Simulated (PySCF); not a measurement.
# BrH₅P₂Si₂: core binding energies at several levels of theory, part 2 of 4

PySCF 2.14.0. Atoms count from 0.

## (5) Core holes by ΔSCF: PBE0, X2C

What the job is given:

```
{"job": {"kind": "xps", "xc": "PBE0"}, "charge": 0, "multiplicity": 1}
Br    -0.532202    -3.580534     1.068459
Si    -0.538354    -1.984888    -0.489529
P     -2.094197    -0.459400     0.159527
Si    -0.142358     0.351300     1.048562
P      1.384934    -0.806523    -0.211200
H     -0.743821    -2.624075    -1.821702
H     -1.848492     0.293545    -1.038952
H     -0.031019    -0.061105     2.476324
H     -0.005077     1.833883     0.935597
H      1.043276     0.002152    -1.348116
```

With the program's defaults for keys left out, this is: delta-SCF UKS PBE0, pcX-2 on the ionised atom, pcseg-1 elsewhere, spin-free X2C.

Output:

```text
ground state, core basis on atom 1 (Si), 166 functions
  cycle   1  E = -3865.21597046  |g| = 2.83e-01
  cycle   2  E = -3865.20480943  |g| = 3.45e-01
  cycle   3  E = -3865.24226556  |g| = 3.55e-02
  cycle   4  E = -3865.24260991  |g| = 1.78e-02
  cycle   5  E = -3865.24272951  |g| = 2.79e-03
  cycle   6  E = -3865.24273244  |g| = 5.84e-04
  cycle   7  E = -3865.24273129  |g| = 1.73e-04
  E(ground) = -3865.24587155 Eh
hole in Si 1s of atom 1
  cycle   1  E = -3796.32056861  |g| = 4.39e+00
  cycle   2  E = -3796.02554351  |g| = 2.27e+00
  cycle   3  E = -3796.49559632  |g| = 1.12e+00
  cycle   4  E = -3797.32494121  |g| = 3.95e-01
  cycle   5  E = -3797.42921337  |g| = 4.24e-02
  cycle   6  E = -3797.42972352  |g| = 1.58e-02
  cycle   7  E = -3797.42989862  |g| = 3.86e-03
  cycle   8  E = -3797.42991019  |g| = 5.13e-04
  cycle   9  E = -3797.42991038  |g| = 2.55e-04
  E(ion) = -3797.43306763 Eh   <S^2> = 0.7524   hole on atom = 1.000   binding energy = 1845.280 eV
hole in Si 2p of atom 1
  cycle   1  E = -3860.93472195  |g| = 1.24e+00
  cycle   2  E = -3860.45649963  |g| = 1.37e+00
  cycle   3  E = -3861.18733023  |g| = 3.81e-01
  cycle   4  E = -3861.28534358  |g| = 9.94e-02
  cycle   5  E = -3861.29178972  |g| = 1.51e-02
  cycle   6  E = -3861.29193573  |g| = 3.85e-03
  cycle   7  E = -3861.29194800  |g| = 8.79e-04
  cycle   8  E = -3861.29195031  |g| = 4.03e-04
  E(ion) = -3861.29506774 Eh   <S^2> = 0.7541   hole on atom = 1.002   binding energy = 107.507 eV
  2p3/2 = 107.250 eV   2p1/2 = 107.869 eV
ground state, core basis on atom 2 (P), 166 functions
  cycle   1  E = -3865.26997367  |g| = 2.41e-01
  cycle   2  E = -3865.27003668  |g| = 2.29e-02
  cycle   3  E = -3865.27002330  |g| = 1.64e-02
  cycle   4  E = -3865.27009033  |g| = 4.14e-03
  cycle   5  E = -3865.27009685  |g| = 4.74e-04
  E(ground) = -3865.27271888 Eh
hole in P 1s of atom 2
  cycle   1  E = -3785.19836665  |g| = 4.76e+00
  cycle   2  E = -3785.31345732  |g| = 2.12e+00
  cycle   3  E = -3785.75067405  |g| = 9.41e-01
  cycle   4  E = -3786.28646957  |g| = 3.24e-01
  cycle   5  E = -3786.36162154  |g| = 7.63e-02
  cycle   6  E = -3786.36539839  |g| = 2.97e-02
  cycle   7  E = -3786.36603910  |g| = 6.21e-03
  cycle   8  E = -3786.36606258  |g| = 1.26e-03
  cycle   9  E = -3786.36606301  |g| = 6.01e-04
  cycle  10  E = -3786.36606255  |g| = 1.44e-04
  E(ion) = -3786.36854416 Eh   <S^2> = 0.7521   hole on atom = 1.000   binding energy = 2147.092 eV
hole in P 2p of atom 2
  cycle   1  E = -3859.87313464  |g| = 1.37e+00
  cycle   2  E = -3859.69200036  |g| = 1.20e+00
  cycle   3  E = -3860.21379846  |g| = 2.84e-01
  cycle   4  E = -3860.26853049  |g| = 1.04e-01
  cycle   5  E = -3860.27611629  |g| = 3.38e-02
  cycle   6  E = -3860.27687956  |g| = 5.14e-03
  cycle   7  E = -3860.27689493  |g| = 1.96e-03
  cycle   8  E = -3860.27689785  |g| = 5.30e-04
  cycle   9  E = -3860.27689772  |g| = 1.62e-04
  E(ion) = -3860.27941450 Eh   <S^2> = 0.7533   hole on atom = 1.002   binding energy = 135.875 eV
  2p3/2 = 135.625 eV   2p1/2 = 136.505 eV
ground state, core basis on atom 3 (Si), 166 functions
  cycle   1  E = -3865.24077491  |g| = 2.07e-01
  cycle   2  E = -3865.24079969  |g| = 2.35e-02
  cycle   3  E = -3865.24077536  |g| = 2.03e-02
  cycle   4  E = -3865.24088579  |g| = 3.23e-03
  cycle   5  E = -3865.24088706  |g| = 1.67e-04
  E(ground) = -3865.24336429 Eh
hole in Si 1s of atom 3
  cycle   1  E = -3796.34973081  |g| = 4.39e+00
  cycle   2  E = -3796.44202347  |g| = 2.06e+00
  cycle   3  E = -3796.95394850  |g| = 8.31e-01
  cycle   4  E = -3797.38505640  |g| = 3.07e-01
  cycle   5  E = -3797.45403487  |g| = 3.43e-02
  cycle   6  E = -3797.45445543  |g| = 1.94e-02
  cycle   7  E = -3797.45471427  |g| = 4.63e-03
  cycle   8  E = -3797.45472932  |g| = 9.65e-04
  cycle   9  E = -3797.45473046  |g| = 3.55e-04
  E(ion) = -3797.45720397 Eh   <S^2> = 0.7524   hole on atom = 1.000   binding energy = 1844.555 eV
hole in Si 2p of atom 3
  cycle   1  E = -3860.96283346  |g| = 1.23e+00
  cycle   2  E = -3860.76861925  |g| = 1.13e+00
  cycle   3  E = -3861.25671698  |g| = 2.72e-01
  cycle   4  E = -3861.31023653  |g| = 7.59e-02
  cycle   5  E = -3861.31438579  |g| = 1.66e-02
  cycle   6  E = -3861.31456855  |g| = 4.41e-03
  cycle   7  E = -3861.31458234  |g| = 1.09e-03
  cycle   8  E = -3861.31458317  |g| = 5.08e-04
  cycle   9  E = -3861.31458474  |g| = 1.80e-04
  E(ion) = -3861.31702582 Eh   <S^2> = 0.7530   hole on atom = 1.002   binding energy = 106.841 eV
  2p3/2 = 106.659 eV   2p1/2 = 107.276 eV
```

Run time: 51 s. Hardware: 1 thread of Arm Neoverse V2, shared host; peak memory 0.69 GiB.

Binding energies by hole, beside the orbital energy of the ground state; the difference holds orbital relaxation and, for a density functional, its self-interaction error:

```
       hole  stands for                                         environment  ΔSCF (eV; 2p as the shell's mean)  −ε (eV)   ⟨S²⟩
Si1s on Si1         Si1  silicon bonded to Br, 2 P, H, in a 4-membered ring                            1845.28   1808.4  0.752
Si2p on Si1         Si1  silicon bonded to Br, 2 P, H, in a 4-membered ring                             107.46    101.2  0.754
  P1s on P2      P2, P4  phosphorus bonded to 2 Si, H, in a 4-membered ring                            2147.09   2106.7  0.752
  P2p on P2      P2, P4  phosphorus bonded to 2 Si, H, in a 4-membered ring                             135.92    129.2  0.753
Si1s on Si3         Si3    silicon bonded to 2 P, 2 H, in a 4-membered ring                            1844.56   1807.6  0.752
Si2p on Si3         Si3    silicon bonded to 2 P, 2 H, in a 4-membered ring                             106.87    100.4  0.753
```

Each hole run stands for the others of its class of like atoms.

With the spin-orbit splitting: Si1 2p3/2 107.25, 2p1/2 107.87 eV; P2 2p3/2 135.62, 2p1/2 136.50 eV; Si3 2p3/2 106.66, 2p1/2 107.28 eV. The table gives each 2p level as the mean over the whole 2p shell (two parts 2p3/2, one part 2p1/2), which differs a little from the single hole in the log.

## (6) X-ray photoelectron lines: PBE, X2C

Same as in step 5 but for these lines:

```diff
@@ -1,2 +1,2 @@
-{"job": {"kind": "xps", "xc": "PBE0"}, "charge": 0, "multiplicity": 1}
+{"job": {"kind": "xps", "xc": "PBE"}, "charge": 0, "multiplicity": 1}
 Br    -0.532202    -3.580534     1.068459
```

Method: delta-SCF UKS PBE, pcX-2 on the ionised atom, pcseg-1 elsewhere, spin-free X2C.

Output:

```text
ground state, core basis on atom 1 (Si), 166 functions
  cycle   1  E = -3865.02860218  |g| = 2.88e-01
  cycle   2  E = -3864.99748651  |g| = 4.21e-01
  cycle   3  E = -3865.05319075  |g| = 7.12e-02
  cycle   4  E = -3865.05481811  |g| = 3.10e-02
  cycle   5  E = -3865.05514751  |g| = 8.41e-03
  cycle   6  E = -3865.05518229  |g| = 1.72e-03
  cycle   7  E = -3865.05517933  |g| = 3.86e-04
  E(ground) = -3865.05950159 Eh
hole in Si 1s of atom 1
  cycle   1  E = -3796.17053476  |g| = 4.42e+00
  cycle   2  E = -3794.60429980  |g| = 2.94e+00
  cycle   3  E = -3795.01562073  |g| = 1.60e+00
  cycle   4  E = -3796.86376119  |g| = 7.98e-01
  cycle   5  E = -3797.27339921  |g| = 1.71e-01
  cycle   6  E = -3797.27723586  |g| = 1.16e-01
  cycle   7  E = -3797.28719345  |g| = 3.25e-02
  cycle   8  E = -3797.28805855  |g| = 7.11e-03
  cycle   9  E = -3797.28809645  |g| = 2.82e-03
  cycle  10  E = -3797.28810142  |g| = 6.14e-04
  cycle  11  E = -3797.28809930  |g| = 9.28e-05
  E(ion) = -3797.29242693 Eh   <S^2> = 0.7518   hole on atom = 1.000   binding energy = 1844.036 eV
hole in Si 2p of atom 1
  cycle   1  E = -3860.76005216  |g| = 1.25e+00
  cycle   2  E = -3859.40872988  |g| = 1.92e+00
  cycle   3  E = -3860.88429282  |g| = 5.57e-01
  cycle   4  E = -3861.08107920  |g| = 2.37e-01
  cycle   5  E = -3861.11752919  |g| = 5.34e-02
  cycle   6  E = -3861.11945598  |g| = 1.70e-02
  cycle   7  E = -3861.11965708  |g| = 4.02e-03
  cycle   8  E = -3861.11966795  |g| = 9.35e-04
  cycle   9  E = -3861.11966837  |g| = 1.38e-04
  E(ion) = -3861.12394815 Eh   <S^2> = 0.7524   hole on atom = 1.002   binding energy = 107.092 eV
  2p3/2 = 106.826 eV   2p1/2 = 107.453 eV
ground state, core basis on atom 2 (P), 166 functions
  cycle   1  E = -3865.08286824  |g| = 3.09e-01
  cycle   2  E = -3865.08285055  |g| = 3.97e-02
  cycle   3  E = -3865.08249689  |g| = 4.38e-02
  cycle   4  E = -3865.08302244  |g| = 1.35e-02
  cycle   5  E = -3865.08309137  |g| = 2.06e-03
  cycle   6  E = -3865.08309250  |g| = 3.93e-04
  E(ground) = -3865.08673160 Eh
hole in P 1s of atom 2
  cycle   1  E = -3785.04998047  |g| = 4.79e+00
  cycle   2  E = -3781.44643070  |g| = 3.28e+00
  cycle   3  E = -3773.76529909  |g| = 2.95e+00
  cycle   4  E = -3785.79535414  |g| = 7.22e-01
  cycle   5  E = -3785.15728231  |g| = 1.19e+00
  cycle   6  E = -3786.20255383  |g| = 1.78e-01
  cycle   7  E = -3786.20323641  |g| = 1.83e-01
  cycle   8  E = -3786.22592486  |g| = 2.12e-02
  cycle   9  E = -3786.22615988  |g| = 9.70e-03
  cycle  10  E = -3786.22621659  |g| = 3.33e-03
  cycle  11  E = -3786.22622360  |g| = 8.05e-04
  cycle  12  E = -3786.22622558  |g| = 2.26e-04
  E(ion) = -3786.22968300 Eh   <S^2> = 0.7515   hole on atom = 1.000   binding energy = 2145.810 eV
hole in P 2p of atom 2
  cycle   1  E = -3859.69807014  |g| = 1.38e+00
  cycle   2  E = -3856.45074244  |g| = 2.37e+00
  cycle   3  E = -3859.62473890  |g| = 7.54e-01
  cycle   4  E = -3860.06990188  |g| = 2.29e-01
  cycle   5  E = -3860.08859086  |g| = 1.42e-01
  cycle   6  E = -3860.10371104  |g| = 3.12e-02
  cycle   7  E = -3860.10439061  |g| = 1.25e-02
  cycle   8  E = -3860.10450235  |g| = 5.13e-03
  cycle   9  E = -3860.10452044  |g| = 1.27e-03
  cycle  10  E = -3860.10452028  |g| = 3.92e-04
  E(ion) = -3860.10802162 Eh   <S^2> = 0.7520   hole on atom = 1.002   binding energy = 135.478 eV
  2p3/2 = 135.233 eV   2p1/2 = 136.123 eV
ground state, core basis on atom 3 (Si), 166 functions
  cycle   1  E = -3865.05359681  |g| = 2.66e-01
  cycle   2  E = -3865.05352932  |g| = 3.93e-02
  cycle   3  E = -3865.05315850  |g| = 4.49e-02
  cycle   4  E = -3865.05372952  |g| = 1.07e-02
  cycle   5  E = -3865.05377518  |g| = 1.16e-03
  cycle   6  E = -3865.05377790  |g| = 4.04e-04
  E(ground) = -3865.05724116 Eh
hole in Si 1s of atom 3
  cycle   1  E = -3796.19769144  |g| = 4.42e+00
  cycle   2  E = -3792.25521239  |g| = 3.31e+00
  cycle   3  E = -3785.58020872  |g| = 2.93e+00
  cycle   4  E = -3796.97164802  |g| = 6.27e-01
  cycle   5  E = -3796.68021848  |g| = 9.49e-01
  cycle   6  E = -3797.30070028  |g| = 1.21e-01
  cycle   7  E = -3797.30495691  |g| = 9.00e-02
  cycle   8  E = -3797.31045307  |g| = 2.02e-02
  cycle   9  E = -3797.31078757  |g| = 3.39e-03
  cycle  10  E = -3797.31079335  |g| = 1.44e-03
  cycle  11  E = -3797.31079467  |g| = 3.03e-04
  E(ion) = -3797.31426523 Eh   <S^2> = 0.7518   hole on atom = 1.000   binding energy = 1843.380 eV
hole in Si 2p of atom 3
  cycle   1  E = -3860.78687974  |g| = 1.24e+00
  cycle   2  E = -3859.73149238  |g| = 1.71e+00
  cycle   3  E = -3860.95688389  |g| = 4.68e-01
  cycle   4  E = -3861.11183168  |g| = 1.95e-01
  cycle   5  E = -3861.13861349  |g| = 5.28e-02
  cycle   6  E = -3861.14041677  |g| = 2.16e-02
  cycle   7  E = -3861.14072698  |g| = 5.32e-03
  cycle   8  E = -3861.14074265  |g| = 1.92e-03
  cycle   9  E = -3861.14074503  |g| = 4.23e-04
  E(ion) = -3861.14417462 Eh   <S^2> = 0.7518   hole on atom = 1.002   binding energy = 106.480 eV
  2p3/2 = 106.302 eV   2p1/2 = 106.927 eV
```

Wall time 21 s (1 thread of Arm Neoverse V2, shared host); peak memory 0.55 GiB.

The holes in one table. −ε is the ground-state orbital energy:

```
       hole  stands for                                         environment  ΔSCF (eV; 2p as the shell's mean)  −ε (eV)   ⟨S²⟩
Si1s on Si1         Si1  silicon bonded to Br, 2 P, H, in a 4-membered ring                            1844.04   1785.1  0.752
Si2p on Si1         Si1  silicon bonded to Br, 2 P, H, in a 4-membered ring                             107.03     95.6  0.752
  P1s on P2      P2, P4  phosphorus bonded to 2 Si, H, in a 4-membered ring                            2145.81   2081.6  0.752
  P2p on P2      P2, P4  phosphorus bonded to 2 Si, H, in a 4-membered ring                             135.53    123.0  0.752
Si1s on Si3         Si3    silicon bonded to 2 P, 2 H, in a 4-membered ring                            1843.38   1784.4  0.752
Si2p on Si3         Si3    silicon bonded to 2 P, 2 H, in a 4-membered ring                             106.51     94.9  0.752
```

Each hole run stands for the others of its class of like atoms.

With the spin-orbit splitting: Si1 2p3/2 106.83, 2p1/2 107.45 eV; P2 2p3/2 135.23, 2p1/2 136.12 eV; Si3 2p3/2 106.30, 2p1/2 106.93 eV. The table gives each 2p level as the mean over the whole 2p shell (two parts 2p3/2, one part 2p1/2), which differs a little from the single hole in the log.

## (7) X-ray photoelectron lines: HF, X2C

Same as in step 6 but for these lines:

```diff
@@ -1,2 +1,2 @@
-{"job": {"kind": "xps", "xc": "PBE"}, "charge": 0, "multiplicity": 1}
+{"job": {"kind": "xps", "xc": "HF"}, "charge": 0, "multiplicity": 1}
 Br    -0.532202    -3.580534     1.068459
```

With the program's defaults for keys left out, this is: delta-SCF UKS HF, pcX-2 on the ionised atom, pcseg-1 elsewhere, spin-free X2C.

Output:

```text
ground state, core basis on atom 1 (Si), 166 functions
  cycle   1  E = -3861.69513281  |g| = 4.29e-01
  cycle   2  E = -3861.76369117  |g| = 2.19e-01
  cycle   3  E = -3861.77966625  |g| = 4.94e-02
  cycle   4  E = -3861.78124647  |g| = 1.19e-02
  cycle   5  E = -3861.78132970  |g| = 3.11e-03
  cycle   6  E = -3861.78133813  |g| = 8.68e-04
  cycle   7  E = -3861.78133882  |g| = 1.91e-04
  E(ground) = -3861.78133882 Eh
hole in Si 1s of atom 1
  cycle   1  E = -3792.76703421  |g| = 4.32e+00
  cycle   2  E = -3793.61305530  |g| = 1.14e+00
  cycle   3  E = -3793.81849218  |g| = 2.38e-01
  cycle   4  E = -3793.85008361  |g| = 6.76e-02
  cycle   5  E = -3793.85307496  |g| = 8.77e-03
  cycle   6  E = -3793.85322188  |g| = 3.55e-03
  cycle   7  E = -3793.85325204  |g| = 2.11e-03
  cycle   8  E = -3793.85326661  |g| = 1.27e-03
  cycle   9  E = -3793.85327472  |g| = 5.86e-04
  cycle  10  E = -3793.85327644  |g| = 2.14e-04
  E(ion) = -3793.85327644 Eh   <S^2> = 0.7577   hole on atom = 1.000   binding energy = 1848.417 eV
hole in Si 2p of atom 1
  cycle   1  E = -3857.48321970  |g| = 1.22e+00
  cycle   2  E = -3857.71474817  |g| = 5.61e-01
  cycle   3  E = -3857.82856127  |g| = 9.54e-02
  cycle   4  E = -3857.83479501  |g| = 2.57e-02
  cycle   5  E = -3857.83549272  |g| = 8.44e-03
  cycle   6  E = -3857.83569556  |g| = 5.73e-03
  cycle   7  E = -3857.83572366  |g| = 3.60e-03
  cycle   8  E = -3857.83575231  |g| = 1.91e-03
  cycle   9  E = -3857.83576771  |g| = 7.44e-04
  cycle  10  E = -3857.83576993  |g| = 2.76e-04
  E(ion) = -3857.83576993 Eh   <S^2> = 0.7707   hole on atom = 1.002   binding energy = 107.364 eV
  2p3/2 = 107.142 eV   2p1/2 = 107.737 eV
ground state, core basis on atom 2 (P), 166 functions
  cycle   1  E = -3861.80725226  |g| = 8.36e-02
  cycle   2  E = -3861.80742159  |g| = 6.58e-03
  cycle   3  E = -3861.80743036  |g| = 1.74e-03
  cycle   4  E = -3861.80743155  |g| = 6.21e-04
  cycle   5  E = -3861.80743182  |g| = 1.79e-04
  E(ground) = -3861.80743182 Eh
hole in P 1s of atom 2
  cycle   1  E = -3781.63915392  |g| = 4.68e+00
  cycle   2  E = -3782.61290407  |g| = 1.12e+00
  cycle   3  E = -3782.77273890  |g| = 1.41e-01
  cycle   4  E = -3782.78053538  |g| = 3.02e-02
  cycle   5  E = -3782.78107260  |g| = 5.72e-03
  cycle   6  E = -3782.78111716  |g| = 2.82e-03
  cycle   7  E = -3782.78113246  |g| = 1.72e-03
  cycle   8  E = -3782.78114184  |g| = 8.88e-04
  cycle   9  E = -3782.78114468  |g| = 3.69e-04
  E(ion) = -3782.78114468 Eh   <S^2> = 0.7555   hole on atom = 1.000   binding energy = 2150.415 eV
hole in P 2p of atom 2
  cycle   1  E = -3856.42304378  |g| = 1.35e+00
  cycle   2  E = -3856.74853376  |g| = 5.17e-01
  cycle   3  E = -3856.81760920  |g| = 3.96e-02
  cycle   4  E = -3856.81878038  |g| = 1.64e-02
  cycle   5  E = -3856.81906788  |g| = 8.05e-03
  cycle   6  E = -3856.81934803  |g| = 8.96e-03
  cycle   7  E = -3856.81925319  |g| = 5.27e-03
  cycle   8  E = -3856.81925665  |g| = 2.37e-03
  cycle   9  E = -3856.81927549  |g| = 2.31e-03
  cycle  10  E = -3856.81926600  |g| = 6.04e-04
  cycle  11  E = -3856.81926720  |g| = 6.10e-04
  cycle  12  E = -3856.81926636  |g| = 2.44e-04
  E(ion) = -3856.81926636 Eh   <S^2> = 0.7686   hole on atom = 1.002   binding energy = 135.735 eV
  2p3/2 = 135.442 eV   2p1/2 = 136.293 eV
ground state, core basis on atom 3 (Si), 166 functions
  cycle   1  E = -3861.77856280  |g| = 7.21e-02
  cycle   2  E = -3861.77873385  |g| = 6.45e-03
  cycle   3  E = -3861.77874325  |g| = 1.81e-03
  cycle   4  E = -3861.77874467  |g| = 6.98e-04
  cycle   5  E = -3861.77874496  |g| = 1.62e-04
  E(ground) = -3861.77874496 Eh
hole in Si 1s of atom 3
  cycle   1  E = -3792.79955451  |g| = 4.32e+00
  cycle   2  E = -3793.71133023  |g| = 1.08e+00
  cycle   3  E = -3793.86913338  |g| = 1.47e-01
  cycle   4  E = -3793.87994780  |g| = 4.02e-02
  cycle   5  E = -3793.88100418  |g| = 7.10e-03
  cycle   6  E = -3793.88110305  |g| = 3.36e-03
  cycle   7  E = -3793.88112890  |g| = 2.12e-03
  cycle   8  E = -3793.88114445  |g| = 1.25e-03
  cycle   9  E = -3793.88115220  |g| = 5.88e-04
  cycle  10  E = -3793.88115390  |g| = 2.22e-04
  E(ion) = -3793.88115390 Eh   <S^2> = 0.7576   hole on atom = 1.000   binding energy = 1847.588 eV
hole in Si 2p of atom 3
  cycle   1  E = -3857.51282624  |g| = 1.21e+00
  cycle   2  E = -3857.78709592  |g| = 4.81e-01
  cycle   3  E = -3857.85722075  |g| = 5.32e-02
  cycle   4  E = -3857.85931929  |g| = 1.95e-02
  cycle   5  E = -3857.85970769  |g| = 6.85e-03
  cycle   6  E = -3857.85982837  |g| = 3.59e-03
  cycle   7  E = -3857.85986366  |g| = 2.20e-03
  cycle   8  E = -3857.85988330  |g| = 1.13e-03
  cycle   9  E = -3857.85988931  |g| = 4.71e-04
  E(ion) = -3857.85988931 Eh   <S^2> = 0.7649   hole on atom = 1.002   binding energy = 106.637 eV
  2p3/2 = 106.432 eV   2p1/2 = 107.026 eV
```

Run time: 46 s. Hardware: 1 thread of Arm Neoverse V2, shared host; peak memory 0.62 GiB.

The holes in one table. −ε is the ground-state orbital energy:

```
       hole  stands for                                         environment  ΔSCF (eV; 2p as the shell's mean)  −ε (eV)   ⟨S²⟩
Si1s on Si1         Si1  silicon bonded to Br, 2 P, H, in a 4-membered ring                            1848.42   1878.0  0.758
Si2p on Si1         Si1  silicon bonded to Br, 2 P, H, in a 4-membered ring                             107.34    116.9  0.771
  P1s on P2      P2, P4  phosphorus bonded to 2 Si, H, in a 4-membered ring                            2150.41   2181.5  0.755
  P2p on P2      P2, P4  phosphorus bonded to 2 Si, H, in a 4-membered ring                             135.73    146.5  0.769
Si1s on Si3         Si3    silicon bonded to 2 P, 2 H, in a 4-membered ring                            1847.59   1877.0  0.758
Si2p on Si3         Si3    silicon bonded to 2 P, 2 H, in a 4-membered ring                             106.63    116.1  0.765
```

Each hole run stands for the others of its class of like atoms.

With the spin-orbit splitting: Si1 2p3/2 107.14, 2p1/2 107.74 eV; P2 2p3/2 135.44, 2p1/2 136.29 eV; Si3 2p3/2 106.43, 2p1/2 107.03 eV. The table gives each 2p level as the mean over the whole 2p shell (two parts 2p3/2, one part 2p1/2), which differs a little from the single hole in the log.

[end of part 2 of 4]
